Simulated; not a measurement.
# Rb4Pt3: what a guessed cell relaxes into

Aim: relax a trial structure of Rb4Pt3 and see where it ends.

Method: DFT PBE, scalar-relativistic, plane waves, PAW.

**1. The structure to begin with**

The structure is cubic, space group Pm-3m (No. 221). Conventional cell: a = 6.285 Å, b = 6.285 Å, c = 6.285 Å, α = 90.00°, β = 90.00°, γ = 90.00°. Rb (site symmetry m-3m) has 6 Rb at 3.14 Å as nearest neighbours. Rb (site symmetry 4/mmm) has 2 Rb at 3.14 Å and 4 Pt at 3.14 Å as nearest neighbours. Around Pt (site symmetry 4/mmm) lie 4 Rb at 3.14 Å.

Coordinates:

```xyz
7
Lattice="6.2847 0.0000 0.0000 0.0000 6.2847 0.0000 0.0000 0.0000 6.2847" Properties=species:S:1:pos:R:3 pbc="T T T"
Rb    3.1424    3.1424    3.1424
Rb    0.0000    3.1424    3.1424
Rb    3.1424    0.0000    3.1424
Rb    3.1424    3.1424    0.0000
Pt    3.1424    0.0000    0.0000
Pt    0.0000    3.1424    0.0000
Pt    0.0000    0.0000    3.1424
```

A structure generator made this guess: random cell by space group and Wyckoff sites (Pm-3m, No. 221). Lengths come from tabulated atomic sizes and are only a guess.

**2. The guess as it stands, on a coarse mesh**

input.yaml reads:

```yaml
crystal:
  lattice:
    - [6.28472224, 0.0, 0.0]
    - [0.0, 6.28472224, 0.0]
    - [0.0, 0.0, 6.28472224]
  atoms:
    - { symbol: Rb, position: [0.5, 0.5, 0.5] }
    - { symbol: Rb, position: [0.0, 0.5, 0.5] }
    - { symbol: Rb, position: [0.5, 0.0, 0.5] }
    - { symbol: Rb, position: [0.5, 0.5, 0.0] }
    - { symbol: Pt, position: [0.5, 0.0, 0.0] }
    - { symbol: Pt, position: [0.0, 0.5, 0.0] }
    - { symbol: Pt, position: [0.0, 0.0, 0.5] }
basis:
  ecutwfc: 420
kpoints:
  mp_grid: { grid: [4, 4, 4] }
hamiltonian:
  xc: pbe
scf:
  occupations: { method: gaussian, width: 0.1 }
  lower_state_search: "off"
output:
  forces: true
  stress: true
  eigenvalues: true
```

Run with:

```sh
$ dft run input.yaml --threads 1 --pin off --max-ram 2560MiB --backend cpu --events-out ev --progress --plain --runs-dir out
```

The log of the run, cut to the lines that bear on the results:

```text
Warning: RAYON_NUM_THREADS=1 ignored (pool sized by the plan → 1); use --threads N
[...]
Pseudopotentials: kind: paw
Pseudopotential: Rb, paw, valence charge 9, recommended cutoff 420 eV (normal), Rb.paw
Pseudopotential: Pt, paw, valence charge 18, recommended cutoff 420 eV (normal), Pt.paw
Functional definition: PBE
[...]
Crystal: 7 atoms, lattice volume = 248.232 Å³
Basis set: ecut = 420 eV, 4945 PW (Γ), exchange–correlation on 90×90×90 points (8 copies of the dense FFT grid, shifted against one another)
Bands: 54, of which v1, the nominal top of the filled ones, is band 45 counted from 1 (44 counted from 0)
Symmetry: 48 space group operations
Space group: Pm-3m (ITA 221), of the structure as read, at distance tolerance 6.3e-5 Å
k-points: 10 of 64
[...]
SCF iter   1: F=—  HF=-50630.220313 eV  |F-HF|=—  |Δ(HF+E_count)|=         —  Δρ=5.77e-3  dr2=3.88e-2  ethr=1.77e-3  ⟨swp⟩=7.5  Hψ=2336  notcnv=0
[...]
SCF iter   8: F=-50630.223468 eV  HF=-50630.223468 eV  |F-HF|=3.97e-9  |Δ(HF+E_count)|=   1.83e-8  Δρ=1.43e-6  dr2=7.75e-9  ethr=1.11e-10  ⟨swp⟩=9.7  Hψ=2235  notcnv=0
[...]
SCF converged after 8 iterations
Free energy (F): -50630.223468 eV
[...]
E sigma→0 (E₀):  -50630.199708 eV
Entropy (-TS):   -0.047519 eV (-6.788 meV/atom)
Fermi energy:    6.602572 eV
[...]
--- Forces (eV/Å), atoms counted from 1 ---
  atom   1  Rb     0.00000000    -0.00000000    -0.00000000
  atom   2  Rb     0.00000000    -0.00000000     0.00000000
  atom   3  Rb    -0.00000000     0.00000000    -0.00000000
  atom   4  Rb    -0.00000000    -0.00000000     0.00000000
  atom   5  Pt     0.00000000    -0.00000000     0.00000000
  atom   6  Pt     0.00000000     0.00000000     0.00000000
  atom   7  Pt     0.00000000    -0.00000000     0.00000000
[...]
--- Stress (GPa, compression-positive) ---
        2.457856       0.000000       0.000000
        0.000000       2.457856       0.000000
        0.000000      -0.000000       2.457856
  P = ⅓ Tr σ = 2.4579 GPa (24.579 kbar)
--- Band table (eV; the first three rows and the last of 10) ---
[...]
```

Run time: 7.6 s. Hardware: 1 thread of Arm Neoverse V1, shared host; peak memory 0.47 GiB.

The probe gives pressure 2.5 GPa, largest force 0.00 eV/Å, gap on this mesh none (metal). A cheap, loose relaxation comes first.

**3. Rough relaxation on the coarse mesh**

Edit input.yaml of step 2 so:

```diff
@@ -26 +26,6 @@
   eigenvalues: true
+relax:
+  adjacent_minimum: "off"
+  f_tol: 0.04
+  max_steps: 70
+  cell: { stress_tol: 0.4 }
```

Run with:

```sh
$ dft run input.yaml --threads 1 --pin off --max-ram 2560MiB --backend cpu --events-out ev --progress --plain --runs-dir out
```

The log of the run:

```text
Warning: RAYON_NUM_THREADS=1 ignored (pool sized by the plan → 1); use --threads N
Engine: dft, aarch64-unknown-linux-gnu
[... 4 set-up lines as earlier in the session ...]
  parameter kappa = 0.804
  parameter beta = 0.06672455060314922
  exchange = pbe_x(kappa = kappa, mu = beta*pi^2/3)
  correlation = pbe_c(beta = beta)
Crystal: 7 atoms, lattice volume = 248.232 Å³
Basis set: ecut = 420 eV, 4945 PW (Γ), exchange–correlation on 90×90×90 points (8 copies of the dense FFT grid, shifted against one another)
Bands: 54, of which v1, the nominal top of the filled ones, is band 45 counted from 1 (44 counted from 0)
[... 2 set-up lines as earlier in the session ...]
k-points: 10 of 64
Non-local potential: Rb, projectors of the file, l = 0: 3, l = 1: 2, l = 2: 2
Non-local potential: Pt, projectors of the file, l = 0: 3, l = 1: 2, l = 2: 2, l = 3: 1
PAW form: soft (Blöchl's): semilocal exchange-correlation on the pseudo side does not see the compensation charge
PAW one-centre angular grid: Rb, 110 points (default); XC on 64 Gauss nodes
PAW one-centre angular grid: Pt, 590 points (default); XC on 64 Gauss nodes
Initial density: superposition of atomic densities (neutral atoms: chi_scale 0, normalization atom), corrected by the library's trained network
Initial wavefunctions: pseudopotential atomic-orbital guess
Functional: x = pbe(κ = 0.804, μ = 0.2195149727645171), c = pbe(β = 0.06672455060314922)
SCF iter   1: F=—  HF=-50630.220313 eV  |F-HF|=—  |Δ(HF+E_count)|=         —  Δρ=5.77e-3  dr2=3.88e-2  ethr=1.77e-3  ⟨swp⟩=7.5  Hψ=2336  notcnv=0
preconditioner: auto → LDOS  [metal: Δε(μ)=0.043 eV  Ē_g=7.904 eV  σ=0.100 eV  W_gap=0.24  n_scr=56 (ndim 8)  ℏωp=17.9 eV  f_vac=0.040  D(μ)=9.35/eV (n_scr^D=80)  β→1.0]
SCF iter   2: F=—  HF=-50630.226108 eV  |F-HF|=—  |Δ(HF+E_count)|=   5.80e-3  Δρ=2.35e-3  dr2=1.71e-2  ethr=4.31e-5  ⟨swp⟩=2.1  Hψ=935  notcnv=0  defer=2
SCF iter   3: F=—  HF=-50630.224022 eV  |F-HF|=—  |Δ(HF+E_count)|=   2.09e-3  Δρ=1.18e-3  dr2=3.30e-3  ethr=1.90e-5  ⟨swp⟩=2.0  Hψ=880  notcnv=0  defer=2
SCF iter   4: F=—  HF=-50630.223431 eV  |F-HF|=—  |Δ(HF+E_count)|=   5.92e-4  Δρ=2.96e-4  dr2=2.08e-4  ethr=3.67e-6  ⟨swp⟩=2.0  Hψ=730  notcnv=0  defer=2
SCF iter   5: F=—  HF=-50630.223427 eV  |F-HF|=—  |Δ(HF+E_count)|=   3.07e-6  Δρ=6.59e-5  dr2=1.31e-5  ethr=2.31e-7  ⟨swp⟩=2.0  Hψ=661  notcnv=0  defer=2
SCF iter   6: F=—  HF=-50630.223467 eV  |F-HF|=—  |Δ(HF+E_count)|=   3.98e-5  Δρ=2.91e-5  dr2=2.96e-6  ethr=1.45e-8  ⟨swp⟩=2.0  Hψ=836  notcnv=0  defer=2
SCF iter   7: F=—  HF=-50630.223468 eV  |F-HF|=—  |Δ(HF+E_count)|=   4.10e-7  Δρ=5.57e-6  dr2=1.29e-7  ethr=3.29e-9  ⟨swp⟩=2.0  Hψ=677  notcnv=0  defer=2
SCF iter   8: F=-50630.223468 eV  HF=-50630.223468 eV  |F-HF|=3.97e-9  |Δ(HF+E_count)|=   1.83e-8  Δρ=1.43e-6  dr2=7.75e-9  ethr=1.11e-10  ⟨swp⟩=9.7  Hψ=2235  notcnv=0
SCF 1 converged in 8 iterations: F = -50630.223468 eV  dr2 = 7.75e-9
relax step   1: F+E_penalty+E_count = -50630.22346771 eV  Δ(F+E_penalty+E_count) = +0.000e0 eV  max|allowed force component| = 4.301e-29 eV/Å  Δτ_max = 0.0000 Å  P = +2.458 GPa  Ω = 248.232 Å³  (8 SCF iters, dr2 threshold 1.00e-7 eV, accepted)
Crystal: 7 atoms, lattice volume = 269.660 Å³
Basis set: ecut = 420 eV, 5257 PW (Γ), exchange–correlation on 90×90×90 points (8 copies of the dense FFT grid, shifted against one another)
Initial density: handed on by an earlier stage of this run
Initial wavefunctions: those handed on with the density
iter 1 solved again at ethr=3.26e-4 eV; its pass at ethr=3.10e-3 eV (dr2=2.93e-1 eV) is discarded
SCF iter   1: F=—  HF=-50630.510626 eV  |F-HF|=—  |Δ(HF+E_count)|=         —  Δρ=6.96e-3  dr2=3.15e-1  ethr=3.26e-4  ⟨swp⟩=1.0  Hψ=2368  notcnv=0
preconditioner: auto → LDOS  [metal: Δε(μ)=0.026 eV  Ē_g=7.851 eV  σ=0.100 eV  W_gap=0.15  n_scr=56 (ndim 8)  ℏωp=17.2 eV  f_vac=0.061  D(μ)=10.06/eV (n_scr^D=80)  β→1.0]
SCF iter   2: F=—  HF=-50630.480191 eV  |F-HF|=—  |Δ(HF+E_count)|=   3.04e-2  Δρ=7.13e-3  dr2=1.71e-1  ethr=3.26e-4  ⟨swp⟩=3.2  Hψ=847  notcnv=0
SCF iter   3: F=—  HF=-50630.451133 eV  |F-HF|=—  |Δ(HF+E_count)|=   2.91e-2  Δρ=9.78e-4  dr2=1.77e-3  ethr=1.90e-4  ⟨swp⟩=2.0  Hψ=780  notcnv=0  defer=1
SCF iter   4: F=—  HF=-50630.451620 eV  |F-HF|=—  |Δ(HF+E_count)|=   4.86e-4  Δρ=2.99e-4  dr2=2.66e-4  ethr=1.96e-6  ⟨swp⟩=2.2  Hψ=754  notcnv=0  defer=1
SCF iter   5: F=—  HF=-50630.451761 eV  |F-HF|=—  |Δ(HF+E_count)|=   1.41e-4  Δρ=6.03e-5  dr2=8.57e-6  ethr=2.95e-7  ⟨swp⟩=2.3  Hψ=812  notcnv=0  defer=1
SCF iter   6: F=—  HF=-50630.451768 eV  |F-HF|=—  |Δ(HF+E_count)|=   7.34e-6  Δρ=1.73e-5  dr2=9.93e-7  ethr=7.78e-10  ⟨swp⟩=10.6  Hψ=2583  notcnv=0
SCF iter   7: F=-50630.451769 eV  HF=-50630.451769 eV  |F-HF|=1.06e-8  |Δ(HF+E_count)|=   5.59e-7  Δρ=2.84e-6  dr2=4.19e-8  ethr=7.78e-10  ⟨swp⟩=5.0  Hψ=1890  notcnv=0
SCF 2 converged in 7 iterations: F = -50630.451769 eV  dr2 = 4.19e-8
relax step   2: F+E_penalty+E_count = -50630.45176870 eV  Δ(F+E_penalty+E_count) = -2.283e-1 eV  max|allowed force component| = 1.720e-29 eV/Å  Δτ_max = 0.0000 Å  P = +1.077 GPa  Ω = 269.660 Å³  energy of the carried Pulay correction = -1.429e-3 eV  (7 SCF iters, dr2 threshold 7.00e-7 eV, accepted)
Crystal: 7 atoms, lattice volume = 289.101 Å³
Basis set: ecut = 420 eV, 5695 PW (Γ), exchange–correlation on 90×90×90 points (8 copies of the dense FFT grid, shifted against one another)
iter 1 solved again at ethr=2.42e-4 eV; its pass at ethr=3.10e-3 eV (dr2=2.17e-1 eV) is discarded
SCF iter   1: F=—  HF=-50630.569420 eV  |F-HF|=—  |Δ(HF+E_count)|=         —  Δρ=5.77e-3  dr2=2.33e-1  ethr=2.42e-4  ⟨swp⟩=1.1  Hψ=2346  notcnv=0
preconditioner: auto → LDOS  [metal: Δε(μ)=0.026 eV  Ē_g=7.741 eV  σ=0.100 eV  W_gap=0.15  n_scr=56 (ndim 8)  ℏωp=16.6 eV  f_vac=0.079  D(μ)=11.42/eV (n_scr^D=80)  β→1.0]
SCF iter   2: F=—  HF=-50630.546182 eV  |F-HF|=—  |Δ(HF+E_count)|=   2.32e-2  Δρ=5.73e-3  dr2=1.19e-1  ethr=2.42e-4  ⟨swp⟩=3.0  Hψ=837  notcnv=0
SCF iter   3: F=—  HF=-50630.526489 eV  |F-HF|=—  |Δ(HF+E_count)|=   1.97e-2  Δρ=8.86e-4  dr2=1.43e-3  ethr=1.32e-4  ⟨swp⟩=2.0  Hψ=761  notcnv=0
SCF iter   4: F=—  HF=-50630.526954 eV  |F-HF|=—  |Δ(HF+E_count)|=   4.65e-4  Δρ=2.78e-4  dr2=2.62e-4  ethr=1.59e-6  ⟨swp⟩=2.3  Hψ=766  notcnv=0
SCF iter   5: F=—  HF=-50630.527082 eV  |F-HF|=—  |Δ(HF+E_count)|=   1.29e-4  Δρ=5.70e-5  dr2=7.75e-6  ethr=2.91e-7  ⟨swp⟩=2.2  Hψ=799  notcnv=0
SCF iter   6: F=—  HF=-50630.527091 eV  |F-HF|=—  |Δ(HF+E_count)|=   8.14e-6  Δρ=1.65e-5  dr2=9.23e-7  ethr=7.78e-10  ⟨swp⟩=10.3  Hψ=2456  notcnv=0
SCF iter   7: F=-50630.527091 eV  HF=-50630.527091 eV  |F-HF|=1.59e-8  |Δ(HF+E_count)|=   5.74e-7  Δρ=2.89e-6  dr2=4.60e-8  ethr=7.78e-10  ⟨swp⟩=5.0  Hψ=1884  notcnv=0
SCF 3 converged in 7 iterations: F = -50630.527091 eV  dr2 = 4.60e-8
relax step   3: F+E_penalty+E_count = -50630.52709110 eV  Δ(F+E_penalty+E_count) = -7.532e-2 eV  max|allowed force component| = 1.338e-29 eV/Å  Δτ_max = 0.0000 Å  P = +0.233 GPa  Ω = 289.101 Å³  energy of the carried Pulay correction = -2.628e-3 eV  (7 SCF iters, dr2 threshold 7.00e-7 eV, accepted)
Initial wavefunctions: pseudopotential atomic-orbital guess (no wavefunctions were taken with the density)
iter 1 solved again at ethr=4.10e-6 eV; its pass at ethr=3.10e-3 eV (dr2=3.69e-3 eV) is discarded
SCF iter   1: F=—  HF=-50630.525894 eV  |F-HF|=—  |Δ(HF+E_count)|=         —  Δρ=1.94e-4  dr2=7.98e-6  ethr=4.10e-6  ⟨swp⟩=3.0  Hψ=3561  notcnv=0
eigensolver tolerance schedule: the retry pair's looser diagonalisation over-reported the residual by 461.17 of it (diagonalisation noise at 1.57 of the residual, at the tolerance the schedule requests for it); recorded, not acted on — ethr = c·dr2/N_el stays at c = 1.0e-1
preconditioner: auto → LDOS  [metal: Δε(μ)=0.026 eV  Ē_g=7.680 eV  σ=0.100 eV  W_gap=0.14  n_scr=56 (ndim 8)  ℏωp=16.6 eV  f_vac=0.076  D(μ)=12.24/eV (n_scr^D=92)  β→1.0]
SCF iter   2: F=—  HF=-50630.529162 eV  |F-HF|=—  |Δ(HF+E_count)|=   3.27e-3  Δρ=3.14e-5  dr2=4.07e-6  ethr=8.87e-9  ⟨swp⟩=3.0  Hψ=1099  notcnv=0
SCF iter   3: F=—  HF=-50630.529159 eV  |F-HF|=—  |Δ(HF+E_count)|=   2.44e-6  Δρ=1.65e-5  dr2=6.90e-7  ethr=4.52e-9  ⟨swp⟩=2.0  Hψ=711  notcnv=0
SCF iter   4: F=—  HF=-50630.529162 eV  |F-HF|=—  |Δ(HF+E_count)|=   2.21e-6  Δρ=2.69e-6  dr2=2.81e-8  ethr=7.67e-10  ⟨swp⟩=2.0  Hψ=736  notcnv=0
SCF iter   5: F=—  HF=-50630.529162 eV  |F-HF|=—  |Δ(HF+E_count)|=   1.70e-7  Δρ=1.16e-6  dr2=8.10e-9  ethr=4.98e-12  ⟨swp⟩=7.2  Hψ=2283  notcnv=0
SCF iter   6: F=-50630.529162 eV  HF=-50630.529162 eV  |F-HF|=3.64e-10  |Δ(HF+E_count)|=   1.31e-8  Δρ=3.92e-7  dr2=9.75e-10  ethr=4.98e-12  ⟨swp⟩=4.0  Hψ=1597  notcnv=0
SCF 4 converged in 6 iterations: F = -50630.529162 eV  dr2 = 9.75e-10
relax step   4: F+E_penalty+E_count = -50630.52916169 eV  Δ(F+E_penalty+E_count) = -2.071e-3 eV  max|allowed force component| = 2.440e-29 eV/Å  Δτ_max = 0.0000 Å  P = +0.239 GPa  Ω = 289.101 Å³  stress off target by 2.39e-1 GPa  SCF on the basis re-selected at this cell (its energy is not comparable with the rows above)  (6 SCF iters)
basis re-selected at this cell: Δ(F+E_penalty+E_count) = -2.071e-3 eV, ΔP = +0.005 GPa vs the last step (what re-selecting the basis moved, of the pressure what is left beyond the Pulay correction that the steps carried, after the strain that the cell walked since its last selection, with what the two solves' SCF thresholds leave and, on support functions, any second-order correction that the steps lacked; it is no measure of the basis error at this ecutwfc). This SCF's stress stands 2.39e-1 GPa from its target on what of the cell is left free (relax.cell.stress_tol is 4.00e-1 GPa) and its largest allowed force component is 2.44e-29 eV/Å (relax.f_tol is 4.00e-2 eV/Å): within both
SCF converged after 6 iterations
Free energy (F): -50630.529162 eV
Harris-Foulkes:  -50630.529162 eV  (|F-HF|=3.64e-10)
Internal energy: -50630.467935 eV  (E = F + TS)
E sigma→0 (E₀):  -50630.498548 eV
Entropy (-TS):   -0.061227 eV (-8.747 meV/atom)
Fermi energy:    5.123019 eV
--- Per-component energies (eV) ---
  E_band       = -1546.151447
  E_kinetic    = 2693.369262
  E_local      = -11370.231089  (includes V_loc(G=0)·N_el)
  E_nonlocal   = 1302.924772
  E_hartree    = 4149.099573
  E_xc         = -1301.926339
  E_vxc        = -1447.327245  (∫ρ·V_xc dr)
  E_paw        = -38839.408948  (= ΣΔE_a)
  E_vpaw       = -1023.090377  (= ΣTr[D̂ρ^β])
  E_aug_tail   = 0.000599  (compensation charges beyond the density's cutoff)
  E_ewald      = -7264.295765
  E_smearing   = -0.061227  (= −TS)
  E_closure    = 0.000000  (closes the sum)
  Σ components = -50630.529162   (vs F -50630.529162, Δ=0.00e0)
--- Forces (eV/Å), atoms counted from 1 ---
  atom   1  Rb    -0.00000000    -0.00000000     0.00000000
  atom   2  Rb     0.00000000    -0.00000000    -0.00000000
  atom   3  Rb    -0.00000000     0.00000000     0.00000000
  atom   4  Rb    -0.00000000     0.00000000     0.00000000
  atom   5  Pt     0.00000000    -0.00000000     0.00000000
  atom   6  Pt     0.00000000    -0.00000000    -0.00000000
  atom   7  Pt     0.00000000     0.00000000    -0.00000000
  max |Σ_I F_I| component: 3.54e-29 eV/Å
--- Stress (GPa, compression-positive) ---
        0.238512       0.000000      -0.000000
        0.000000       0.238512      -0.000000
       -0.000000      -0.000000       0.238512
  P = ⅓ Tr σ = 0.2385 GPa (2.385 kbar)
--- Band table (eV; the first three rows and the last of 10) ---
  k-point 0: bands = ["-90.5767", "-90.5767", "-90.5767", "-44.9279", "-44.9279", "-44.9279", "-44.8227", "-44.8227", "-44.8227", "-44.8227", "-44.8227", "-44.8227", "-24.9381", "-22.1108", "-22.1107", "-22.1107", "-9.2349", "-9.2349", "-9.2349", "-6.3697", "-6.3697", "-6.3697", "-6.1079", "-6.1079", "-6.1079", "-6.0957", "-6.0957", "-6.0957", "2.7046", "4.0827", "4.0827", "4.2361", "4.2361", "4.2361", "4.4565", "4.4565", "4.5150", "4.5474", "4.5474", "4.5474", "4.5612", "4.9442", "4.9442", "4.9442", "5.2263", "5.2263", "6.6914", "7.7019", "7.7019", "7.7019", "7.9082", "7.9082", "7.9082", "8.0138"]
  k-point 1: bands = ["-90.5767", "-90.5767", "-90.5767", "-44.9279", "-44.9279", "-44.9279", "-44.8227", "-44.8227", "-44.8227", "-44.8227", "-44.8227", "-44.8227", "-24.9370", "-22.1137", "-22.1105", "-22.1104", "-9.2334", "-9.2334", "-9.1404", "-6.5267", "-6.3699", "-6.3699", "-6.1270", "-6.1132", "-6.1093", "-6.1093", "-6.0996", "-6.0996", "2.9679", "3.9739", "4.2798", "4.2917", "4.3355", "4.3355", "4.4625", "4.5054", "4.5385", "4.5933", "4.5933", "4.5944", "4.6373", "4.8674", "4.8674", "4.9445", "5.0370", "5.2501", "6.5867", "7.3571", "7.3571", "7.6923", "7.8713", "8.2909", "8.4097", "8.4097"]
  k-point 2: bands = ["-90.5767", "-90.5767", "-90.5767", "-44.9279", "-44.9279", "-44.9279", "-44.8227", "-44.8227", "-44.8227", "-44.8227", "-44.8227", "-44.8227", "-24.9359", "-22.1167", "-22.1102", "-22.1101", "-9.2320", "-9.2320", "-9.0351", "-6.6935", "-6.3701", "-6.3701", "-6.1453", "-6.1305", "-6.1115", "-6.1115", "-6.1026", "-6.1026", "3.5203", "3.5593", "4.3598", "4.4106", "4.4271", "4.4704", "4.4875", "4.4875", "4.6068", "4.6270", "4.6270", "4.7552", "4.7552", "4.7848", "4.7924", "4.8301", "4.9449", "5.3346", "6.4737", "7.1737", "7.1737", "7.6021", "7.6827", "8.5673", "8.9107", "8.9107"]
  k-point 9: bands = ["-90.5767", "-90.5767", "-90.5767", "-44.9281", "-44.9278", "-44.9278", "-44.8228", "-44.8228", "-44.8228", "-44.8226", "-44.8226", "-44.8226", "-24.9316", "-22.1156", "-22.1156", "-22.1156", "-9.0287", "-9.0287", "-9.0287", "-6.7816", "-6.6506", "-6.6506", "-6.2268", "-6.2268", "-6.2268", "-6.0659", "-6.0659", "-6.0659", "4.3219", "4.3219", "4.3219", "4.4110", "4.6820", "4.6820", "4.7519", "4.7519", "4.7519", "4.7520", "4.7520", "4.7520", "4.9047", "4.9047", "4.9047", "5.2389", "5.2389", "5.2389", "6.4746", "6.4746", "6.4746", "6.7431", "8.1482", "8.9503", "8.9503", "8.9503"]
--- Relaxed structure (3 steps of the walk, 3 accepted, 1 SCFs on fresh bases) ---
  F+E_penalty+E_count = -50630.52916169 eV   max|allowed force component| = 2.440e-29 eV/Å   (the final SCF, on the basis selected at the relaxed cell)
  cell:  # Å, volume = 289.1013 Å³
    - [6.612261519048713, -1.925929944387236e-33, -1.5407439555097887e-33]
    - [-1.925929944387236e-33, 6.612261519048713, -5.135813185032629e-34]
    - [-1.5407439555097887e-33, 0.0, 6.612261519048713]
  atoms:
    - { symbol: Rb, position: [0.5, 0.5, 0.5] }
    - { symbol: Rb, position: [3.4842160760761862e-46, 0.5, 0.5] }
    - { symbol: Rb, position: [0.5, 6.801651634242619e-47, 0.5] }
    - { symbol: Rb, position: [0.5, 0.5, -2.5872362393692454e-47] }
    - { symbol: Pt, position: [0.5, 2.491871994513156e-46, 3.915065747343048e-47] }
    - { symbol: Pt, position: [-1.7186946191776855e-46, 0.5, 1.320559587962352e-46] }
    - { symbol: Pt, position: [2.7871590396841416e-46, -2.8269288592600784e-46, 0.5] }
```

It took 37 s on 1 thread of Arm Neoverse V1, shared host; peak memory 0.51 GiB.

Step by step:

```csv
step,E - E(step 1) (eV/cell),largest force component (eV/Å),pressure (GPa),volume (Å³)
1,0.0000,0.0000,2.46,248.23
2,-0.2283,0.0000,1.08,269.66
3,-0.3036,0.0000,0.23,289.10
4,-0.3057,0.0000,0.24,289.10
```

Step 1 is the start. Step 4 repeats the geometry before it on a plane-wave basis chosen anew for that cell, so its energy need not be comparable with the rows above.

|  | before | after | change |
| --- | --- | --- | --- |
| a (Å) | 6.285 | 6.612 | +5.2 % |
| b (Å) | 6.285 | 6.612 | +5.2 % |
| c (Å) | 6.285 | 6.612 | +5.2 % |
| volume (Å³/atom) | 35.46 | 41.30 | +16.5 % |
| shortest distance (Å) | 3.142 | 3.306 | +5.2 % |
| space group (0.01 Å) | Pm-3m | Pm-3m | same |

Forces and stress were held to the start's 48 operations: a distortion of lower symmetry was not tested.

[end of part 1 of 2]
